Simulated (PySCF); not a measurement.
**2-methoxypyrazine: runs on many settings**

Which settings matter for 2-methoxypyrazine (`COc1cnccn1`)?

Programs: PySCF 2.14.0, with density-fitted response routines of our own. Each step states its level of theory. These are calculated values for one molecule, in the gas phase or a continuum, unless marked as measured. Atoms are numbered from 0 throughout.

## 1. The starting structure

14 atoms, charge 0, multiplicity 1; geometry from: GFN2-xTB.

Bonds of the start (Å): C0–O1 1.42, O1–C2 1.34, C2–C3 1.41, C3–N4 1.31, N4–C5 1.33, C5–C6 1.38, C6–N7 1.33, N7–C2 1.33, C0–H8 1.09, C0–H9 1.09, C0–H10 1.09, C3–H11 1.08, C5–H12 1.08, C6–H13 1.08.

## 2. Ultraviolet spectrum: PBE0/def2-SVPD

What the job is given:

```
{"job": {"kind": "uv", "xc": "PBE0", "basis": "def2-SVPD", "nstates": 6, "ntriplets": 2, "tda": false}, "charge": 0, "multiplicity": 1}
C     -2.396513    -0.554546     0.098982
O     -1.589625     0.604071     0.220881
C     -0.272954     0.419042     0.088786
C      0.587943     1.528617     0.186727
N      1.887063     1.392475     0.060798
C      2.363368     0.168493    -0.161978
C      1.520049    -0.921310    -0.257683
N      0.202601    -0.798641    -0.132940
H     -3.423535    -0.217037     0.217254
H     -2.255381    -1.017247    -0.879971
H     -2.141144    -1.283762     0.870745
H      0.200500     2.520473     0.366739
H      3.435176     0.083035    -0.262190
H      1.881773    -1.924135    -0.438315
```

Method: TDDFT PBE0/def2-SVPD, vertical, gas phase, core orbitals frozen in the response.

Command:

```
$ OMP_NUM_THREADS=1 python probes_run.py task.json out
```

One launch serves the whole session: the jobs run in the order shown.

What it wrote:

```text
coarse grid: 12360 points
cycle   1  E = -378.0614261448  dE =  1.457e+00  |g| = 4.968e-01  |ddm| = 8.175e+00
cycle   2  E = -378.0167014907  dE =  4.472e-02  |g| = 7.101e-01  |ddm| = 3.107e+00
cycle   3  E = -378.1111979351  dE = -9.450e-02  |g| = 7.561e-02  |ddm| = 1.978e+00
cycle   4  E = -378.1119763173  dE = -7.784e-04  |g| = 4.555e-02  |ddm| = 2.496e-01
cycle   5  E = -378.1123933506  dE = -4.170e-04  |g| = 1.193e-02  |ddm| = 1.422e-01
cycle   6  E = -378.1124206428  dE = -2.729e-05  |g| = 5.100e-03  |ddm| = 5.454e-02
cycle   7  E = -378.1124274508  dE = -6.808e-06  |g| = 1.018e-03  |ddm| = 1.371e-02
final grid: 121464 points
cycle   8  E = -378.1656101635  dE = -2.912e-05  |g| = 1.119e-02  |ddm| = 1.867e-01
cycle   9  E = -378.1655716656  dE =  3.850e-05  |g| = 1.807e-02  |ddm| = 7.671e-02
cycle  10  E = -378.1656350961  dE = -6.343e-05  |g| = 1.764e-03  |ddm| = 4.220e-02
cycle  11  E = -378.1656358646  dE = -7.685e-07  |g| = 3.974e-04  |ddm| = 3.745e-03
cycle  12  E = -378.1656358998  dE = -3.514e-08  |g| = 1.633e-04  |ddm| = 1.115e-03
cycle  13  E = -378.1656359066  dE = -6.880e-09  |g| = 3.267e-05  |ddm| = 3.730e-04
cycle  14  E = -378.1656359069  dE = -2.258e-10  |g| = 1.372e-05  |ddm| = 2.104e-04
converged SCF energy = -378.1656359069

Static polarisability (au): isotropic 75.416, principal 47.006 78.287 100.955

Singlet excitations
state   eV       nm        f      main configurations
  1   4.3058    287.9   0.00396   H-1->L 0.99
  2   4.9713    249.4   0.10290   H->L 0.94
  3   5.2152    237.7   0.00005   H-1->L+1 1.00
  4   5.8422    212.2   0.00000   H-2->L 0.98
  5   6.1329    202.2   0.22963   H->L+1 0.92
  6   6.8176    181.9   0.00018   H-2->L+1 0.89, H->L+2 0.10

Triplet excitations (Tamm-Dancoff, eV): 3.6123 3.6717
```

It took 28 s on 1 thread of Arm Neoverse V1, shared host; peak memory 0.83 GiB.

The orbitals next to the gap, with their largest atomic shares:

```
orbital     eV                      atoms
 HOMO−3  -9.38  N7 28 %, C6 17 %, N4 15 %
 HOMO−2  -8.96   N7 44 %, N4 31 %, C2 5 %
 HOMO−1  -7.41  N4 35 %, N7 20 %, C3 10 %
   HOMO  -7.17  O1 21 %, C5 19 %, C3 16 %
   LUMO  -1.35  N4 25 %, N7 21 %, C3 18 %
 LUMO+1  -0.45  C5 21 %, C2 20 %, C6 16 %
 LUMO+2   0.78  C0 25 %, C6 12 %, C2 10 %
```

With each of the 6 states as a Gaussian band of 0.4 eV half-width at 1/e, the curve within the window shown has maxima at 249 nm (ε 4,200), 202 nm (ε 9,300) L/(mol cm). Beyond the last state computed it falls off for lack of states. The curve at chosen wavelengths:

| nm | ε (L/mol/cm) |
| --- | --- |
| 174 | 26 |
| 180 | 290 |
| 187 | 2074 |
| 193 | 5605 |
| 200 | 9090 |
| 206 | 8504 |
| 212 | 5534 |
| 219 | 2471 |
| 225 | 1496 |
| 232 | 1968 |
| 238 | 3006 |
| 244 | 3898 |
| 251 | 4150 |
| 257 | 3647 |
| 264 | 2630 |
| 270 | 1766 |
| 276 | 1104 |
| 283 | 617 |
| 289 | 384 |
| 296 | 235 |
| 302 | 161 |
| 308 | 112 |
| 315 | 72 |
| 321 | 48 |
| 328 | 29 |
| 334 | 18 |

Ground-state properties from the same run:

```
           property  computed
  dipole moment (D)      1.70
polarisability (Å³)     11.18
 HOMO–LUMO gap (eV)      5.82
      −ε(HOMO) (eV)      7.17
```

## 3. NMR shieldings: HF/6-31G* in methanol

Settings changed since step 2:

```diff
@@ -1,2 +1,2 @@
-{"job": {"kind": "uv", "xc": "PBE0", "basis": "def2-SVPD", "nstates": 6, "ntriplets": 2, "tda": false}, "charge": 0, "multiplicity": 1}
+{"job": {"kind": "nmr", "xc": "HF", "basis": "6-31G*", "solvent": "methanol", "pop": true, "scf": {"damp": 0.3}}, "charge": 0, "multiplicity": 1}
 C     -2.396513    -0.554546     0.098982
```

With the program's defaults for keys left out, this is: GIAO HF/6-31G* NMR shielding, non-relativistic, IEF-PCM methanol.

What it wrote:

```text
damping 0.30 in the first 6 cycles
final grid: 121464 points
cycle   1  E = -376.4569767232  dE =  2.384e+00  |g| = 6.557e-01  |ddm| = 3.832e+00
cycle   2  E = -376.5633019561  dE = -1.063e-01  |g| = 2.171e-01  |ddm| = 5.764e-01
cycle   3  E = -376.5772256043  dE = -1.392e-02  |g| = 9.823e-02  |ddm| = 2.396e-01
cycle   4  E = -376.5803559368  dE = -3.130e-03  |g| = 4.801e-02  |ddm| = 1.157e-01
cycle   5  E = -376.5811746029  dE = -8.187e-04  |g| = 2.463e-02  |ddm| = 6.130e-02
cycle   6  E = -376.5814687854  dE = -2.942e-04  |g| = 8.549e-03  |ddm| = 4.689e-02
cycle   7  E = -376.5815126633  dE = -4.388e-05  |g| = 3.604e-03  |ddm| = 1.712e-02
cycle   8  E = -376.5815242173  dE = -1.155e-05  |g| = 9.569e-04  |ddm| = 1.113e-02
cycle   9  E = -376.5815249188  dE = -7.014e-07  |g| = 4.707e-04  |ddm| = 2.042e-03
cycle  10  E = -376.5815250984  dE = -1.797e-07  |g| = 1.520e-04  |ddm| = 1.054e-03
cycle  11  E = -376.5815251326  dE = -3.424e-08  |g| = 5.280e-05  |ddm| = 5.670e-04
cycle  12  E = -376.5815251358  dE = -3.171e-09  |g| = 2.552e-05  |ddm| = 1.457e-04
cycle  13  E = -376.5815251364  dE = -6.273e-10  |g| = 3.879e-06  |ddm| = 8.375e-05
converged SCF energy = -376.5815251364

GIAO shielding tensors (ppm)
atom      isotropic    diamagn.    paramagn.     s11        s22        s33       span
  0 C      150.934     242.482     -91.548    127.906    136.299    188.597     60.691
  1 O      272.862     398.867    -126.005    181.592    315.473    321.520    139.929
  2 C       41.875     248.071    -206.196    -56.745     42.940    139.429    196.174
  3 C       69.080     255.062    -185.982    -24.333     66.682    164.889    189.222
  4 N      -97.934     331.081    -429.016   -425.387   -193.019    324.603    749.990
  5 C       68.472     254.943    -186.470    -38.738     69.854    174.301    213.039
  6 C       59.868     253.545    -193.677    -46.031     55.663    169.973    216.004
  7 N      -27.047     332.663    -359.710   -279.606   -105.242    303.707    583.313
  8 H       28.595      29.057      -0.462     23.900     27.624     34.261     10.362
  9 H       28.656      28.978      -0.322     24.949     26.539     34.481      9.533
 10 H       28.665      28.975      -0.310     24.992     26.479     34.523      9.530
 11 H       24.177      29.750      -5.573     19.905     24.303     28.321      8.417
 12 H       24.190      28.075      -3.885     20.883     24.795     26.892      6.009
 13 H       23.953      29.013      -5.059     20.120     24.667     27.073      6.953
```

It took 6.3 s on 1 thread of Arm Neoverse V1, shared host; peak memory 0.74 GiB.

No reference compound was run at this level, so shieldings alone are listed. Atoms listed in one row are averaged.

```
      atoms                                         environment  σ (ppm)
         C2                      aromatic carbon bearing oxygen     41.9
         C6                 aromatic CH next to a ring nitrogen     59.9
         C5                 aromatic CH next to a ring nitrogen     68.5
         C3                 aromatic CH next to a ring nitrogen     69.1
         C0                           methyl carbon bonded to O    150.9
        H13  hydrogen on an aromatic CH next to a ring nitrogen    23.95
        H11  hydrogen on an aromatic CH next to a ring nitrogen    24.18
        H12  hydrogen on an aromatic CH next to a ring nitrogen    24.19
H8, H9, H10             hydrogen on a methyl carbon bonded to O    28.64
         O1                                        ether oxygen    272.9
         N4                         pyridine-type ring nitrogen    -97.9
         N7                         pyridine-type ring nitrogen    -27.0
```

Charges from the same density, by scheme (e):

```
atoms  Mulliken    IAO  Hirshfeld  ESP fit
   C0     -0.19  -0.13       0.01    -0.02
   O1     -0.69  -0.42      -0.18    -0.56
   C2      0.68   0.37       0.17     0.86
   C3     -0.03  -0.05       0.01    -0.06
   N4     -0.49  -0.28      -0.20    -0.47
   C5     -0.04  -0.06       0.00     0.13
   C6      0.03   0.01       0.04    -0.02
   N7     -0.60  -0.36      -0.22    -0.52
```

Mayer bond orders: C0–O1 0.79, O1–C2 0.90, C2–C3 1.28, C3–N4 1.48, N4–C5 1.34, C5–C6 1.44, C6–N7 1.35, N7–C2 1.40.

Ring of atoms C2, C3, N4, C5, C6, N7: NICS(0) -8.1, NICS(1) -11.9, NICS(1)zz -29.2 ppm (means of both faces).

## 4. Spin-spin couplings: mPW1PW91/def2-SVPD

Settings changed since step 3:

```diff
@@ -1,2 +1,2 @@
-{"job": {"kind": "nmr", "xc": "HF", "basis": "6-31G*", "solvent": "methanol", "pop": true, "scf": {"damp": 0.3}}, "charge": 0, "multiplicity": 1}
+{"job": {"kind": "j", "xc": "mPW1PW91", "basis": "def2-SVPD", "scf": {"aux": "def2-universal-jkfit"}}, "charge": 0, "multiplicity": 1}
 C     -2.396513    -0.554546     0.098982
```

Method: mPW1PW91/def2-SVPD indirect spin-spin coupling, non-relativistic, gas phase.

What it wrote:

```text
final grid: 121464 points
cycle   1  E = -378.4483461263  dE =  1.461e+00  |g| = 5.156e-01  |ddm| = 8.313e+00
cycle   2  E = -378.3985894984  dE =  4.976e-02  |g| = 7.413e-01  |ddm| = 3.209e+00
cycle   3  E = -378.5014741865  dE = -1.029e-01  |g| = 7.799e-02  |ddm| = 2.186e+00
cycle   4  E = -378.5022972021  dE = -8.230e-04  |g| = 4.727e-02  |ddm| = 2.673e-01
cycle   5  E = -378.5027458970  dE = -4.487e-04  |g| = 1.235e-02  |ddm| = 1.450e-01
cycle   6  E = -378.5027754933  dE = -2.960e-05  |g| = 5.216e-03  |ddm| = 5.479e-02
cycle   7  E = -378.5027826599  dE = -7.167e-06  |g| = 1.051e-03  |ddm| = 1.443e-02
cycle   8  E = -378.5027829349  dE = -2.751e-07  |g| = 2.997e-04  |ddm| = 2.685e-03
cycle   9  E = -378.5027829529  dE = -1.792e-08  |g| = 1.025e-04  |ddm| = 1.749e-03
cycle  10  E = -378.5027829553  dE = -2.407e-09  |g| = 2.951e-05  |ddm| = 5.256e-04
cycle  11  E = -378.5027829555  dE = -2.163e-10  |g| = 7.204e-06  |ddm| = 1.082e-04
converged SCF energy = -378.5027829555

Indirect spin-spin couplings (Hz)
  i      j    bonds     total        FC       PSO       DSO        SD
  0 C    1 O    1     18.635    19.738    -0.976    -0.126         -
  0 C    2 C    2     -5.128    -4.828    -0.284    -0.016         -
  0 C    3 C    3      4.599     4.593     0.093    -0.088         -
  0 C    5 C    5     -0.157    -0.132     0.040    -0.065         -
  0 C    6 C    4      1.332     1.378     0.016    -0.062         -
  0 C    7 N    3     -6.824    -6.924     0.128    -0.026    -0.002
  0 C    8 H    1    184.381   183.489     0.141     0.751         -
  0 C    9 H    1    181.857   180.983     0.055     0.819         -
  0 C   10 H    1    182.257   181.386     0.055     0.816         -
  0 C   11 H    4     -0.258    -0.157     0.238    -0.339         -
  1 O    2 C    1     15.623    11.185     4.620    -0.181         -
  1 O    3 C    2    -27.432   -27.999     0.580    -0.013         -
  1 O    4 N    3     -0.913    -1.135     0.323    -0.018    -0.082
  1 O    5 C    4     -1.779    -1.890     0.068     0.043         -
  1 O    6 C    3      0.862     0.735     0.072     0.055         -
  1 O    7 N    2      6.813     7.653    -1.319    -0.002     0.481
  1 O    8 H    2    -12.988   -12.414    -0.616     0.043         -
  1 O    9 H    2     -0.935    -0.408    -0.626     0.099         -
  1 O   10 H    2     -0.977    -0.455    -0.622     0.100         -
  1 O   11 H    3      1.125     1.042     0.151    -0.069         -
  2 C    3 C    1    162.636   167.583    -5.311     0.364         -
  2 C    4 N    2      5.567     5.670    -0.405    -0.005     0.307
  2 C    5 C    3     28.678    27.975     0.668     0.035         -
  2 C    6 C    2    -12.631   -12.539    -0.101     0.009         -
  2 C    7 N    1    -32.682   -36.738     4.877    -0.138    -0.683
  2 C    8 H    3     10.919    11.173     0.290    -0.544         -
  2 C    9 H    3      1.703     1.897    -0.243     0.048         -
  2 C   10 H    3      1.521     1.720    -0.234     0.036         -
  2 C   11 H    2      3.661     4.464    -0.711    -0.092         -
  2 C   12 H    4     -3.406    -3.368     0.365    -0.403         -
  2 C   13 H    3     12.570    12.848     0.234    -0.512         -
  3 C    4 N    1    -24.816   -29.780     5.800    -0.099    -0.737
  3 C    5 C    2    -18.025   -17.711    -0.278    -0.036         -
  3 C    6 C    3     23.684    23.017     0.662     0.004         -
  3 C    7 N    2      3.639     4.137    -0.719     0.004     0.217
  3 C    8 H    4     -0.336    -0.267     0.241    -0.310         -
  3 C    9 H    4     -0.446    -0.370     0.182    -0.258         -
  3 C   10 H    4     -0.432    -0.355     0.185    -0.262         -
  3 C   11 H    1    230.299   229.586    -0.393     1.105         -
  3 C   12 H    3     12.730    13.155     0.190    -0.615         -
  3 C   13 H    4     -3.916    -3.826     0.391    -0.482         -
  4 N    5 C    1    -20.586   -24.930     4.986    -0.098    -0.544
  4 N    6 C    2      5.701     5.818    -0.557     0.012     0.428
  4 N    7 N    3      2.713     1.581     0.371    -0.006     0.767
  4 N   11 H    2     -8.883   -10.139     1.204     0.129    -0.077
  4 N   12 H    2     -8.768    -9.936     1.099     0.120    -0.051
  4 N   13 H    3     -2.023    -2.135    -0.147     0.225     0.034
  5 C    6 C    1    145.869   152.214    -6.617     0.273         -
  5 C    7 N    2      5.644     5.183    -0.084     0.009     0.536
  5 C    9 H    6      0.483     0.562     0.112    -0.191         -
  5 C   10 H    6      0.495     0.575     0.114    -0.194         -
  5 C   11 H    3     12.460    12.883     0.188    -0.611         -
  5 C   12 H    1    227.782   227.018    -0.249     1.012         -
  5 C   13 H    2      7.109     8.238    -0.812    -0.317         -
  6 C    7 N    1    -24.066   -28.351     4.866    -0.106    -0.475
  6 C    9 H    5     -0.285    -0.238     0.089    -0.136         -
  6 C   10 H    5     -0.300    -0.251     0.091    -0.140         -
  6 C   11 H    4     -3.509    -3.487     0.466    -0.488         -
  6 C   12 H    2      9.346    10.468    -0.806    -0.315         -
  6 C   13 H    1    226.255   225.655    -0.420     1.020         -
  7 N    8 H    4     -1.026    -1.164    -0.019     0.140     0.016
  7 N    9 H    4     -0.523    -0.550     0.169    -0.156     0.014
  7 N   10 H    4     -0.541    -0.570     0.166    -0.151     0.013
  7 N   11 H    3     -1.306    -1.283    -0.270     0.218     0.029
  7 N   12 H    3     -2.289    -2.474    -0.056     0.215     0.026
  7 N   13 H    2     -8.891    -9.884     0.962     0.094    -0.063
  8 H    9 H    2    -12.805   -12.155     1.961    -2.611         -
  8 H   10 H    2    -12.759   -12.109     1.966    -2.617         -
  8 H   12 H    7     -0.301     0.011     0.792    -1.104         -
  8 H   13 H    6     -0.262     0.039     0.823    -1.124         -
  9 H   10 H    2    -12.836   -12.341     1.726    -2.220         -
  9 H   11 H    5     -0.329    -0.011     0.883    -1.202         -
  9 H   12 H    7     -0.465    -0.195     0.647    -0.918         -
 10 H   11 H    5     -0.332    -0.013     0.887    -1.206         -
 10 H   12 H    7     -0.470    -0.199     0.650    -0.921         -
 11 H   12 H    4     -1.583    -0.915     1.402    -2.069         -
 11 H   13 H    5      1.088     1.707     1.408    -2.028         -
 12 H   13 H    3      2.227     2.423     0.392    -0.588         -
```

Wall time 41 s (1 thread of Arm Neoverse V1, shared host); peak memory 0.92 GiB.

This basis has no tight s functions, so the Fermi-contact terms are rough.

A choice of the couplings up to four bonds, sorted by the number of bonds, with means over like pairs; isotopes 13C, 1H, 15N, 17O:

```
   pair  bonds  J (Hz)  Fermi contact (Hz)  dihedral (°)
 C3–H11      1   230.3               229.6             –
 C5–H12      1   227.8               227.0             –
 C6–H13      1   226.3               225.7             –
  C0–H8      1   182.8               182.0             –
  C2–C3      1   162.6               167.6             –
  C5–C6      1   145.9               152.2             –
  C2–N7      1   -32.7               -36.7             –
  C3–N4      1   -24.8               -29.8             –
  C6–N7      1   -24.1               -28.4             –
  O1–C3      2   -27.4               -28.0             –
  C3–C5      2   -18.0               -17.7             –
  H8–H9      2   -12.8               -12.2             –
  C2–C6      2   -12.6               -12.5             –
 C6–H12      2     9.3                10.5             –
 N7–H13      2    -8.9                -9.9             –
 N4–H11      2    -8.9               -10.1             –
 N4–H12      2    -8.8                -9.9             –
 C5–H13      2     7.1                 8.2             –
  C2–C5      3    28.7                28.0             –
  C3–C6      3    23.7                23.0             –
 C3–H12      3    12.7                13.2           180
 C2–H13      3    12.6                12.8          -180
 C5–H11      3    12.5                12.9          -180
  C0–N7      3    -6.8                -6.9             0
  C2–H8      3     4.7                 4.9             –
  C0–C3      3     4.6                 4.6           179
  N4–N7      3     2.7                 1.6             –
 C3–H13      4    -3.9                -3.8             –
 C6–H11      4    -3.5                -3.5             –
 C2–H12      4    -3.4                -3.4             –
  O1–C5      4    -1.8                -1.9             –
H11–H12      4    -1.6                -0.9             –
  C0–C6      4     1.3                 1.4             –
```

The spin-dipole term was solved for some atoms only; pairs without it lack that part.

The response was solved for the nuclei of C, H, N alone, so couplings that need other nuclei can be missing.

Quadrupole couplings from the field gradients of the same density:

```
atom  isotope  eQq/h (MHz)     η
  O1      17O        -10.2  0.57
  N4      14N       -5.259  0.52
  N7      14N       -4.564  0.23
```

(Continued in part 2 of 2.)
